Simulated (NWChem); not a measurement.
Isomers of C₅H₆, each optimised at B3LYP/6-31G* with NWChem, gas phase unless a solvent is named. Flexible species stand in one conformer each, which need not be the lowest. Pople sets run with spherical d functions. Relative energies count from the lowest isomer at each level and are electronic, without zero-point energy, on those geometries.

A: C(=C)C=C=C
B: C1=CCC=C1
C: CC#CC=C
D: CC(=C)C#C

Problem. Which isomer is lowest, and do the levels agree? Levels: B3LYP/6-31G*; PBE/def2-TZVP; B3LYP/def2-TZVP; PW6B95/def2-TZVP; M06-2X/def2-TZVP; TPSSh/def2-TZVP; CAM-B3LYP/def2-TZVP.

Solution. All put B lowest.
| quantity | A | B | C | D |
|---|---|---|---|---|
| relative energy, B3LYP/6-31G* (kcal/mol) | 26.0 | 0.0 | 25.6 | 30.4 |
| relative energy, PBE/def2-TZVP (kcal/mol) | 27.0 | 0.0 | 27.7 | 32.2 |
| relative energy, B3LYP/def2-TZVP (kcal/mol) | 23.4 | 0.0 | 23.3 | 27.6 |
| relative energy, PW6B95/def2-TZVP (kcal/mol) | 28.1 | 0.0 | 27.6 | 31.6 |
| relative energy, M06-2X/def2-TZVP (kcal/mol) | 28.1 | 0.0 | 26.5 | 29.5 |
| relative energy, TPSSh/def2-TZVP (kcal/mol) | 27.0 | 0.0 | 27.0 | 31.6 |
| relative energy, CAM-B3LYP/def2-TZVP (kcal/mol) | 27.4 | 0.0 | 26.6 | 30.2 |
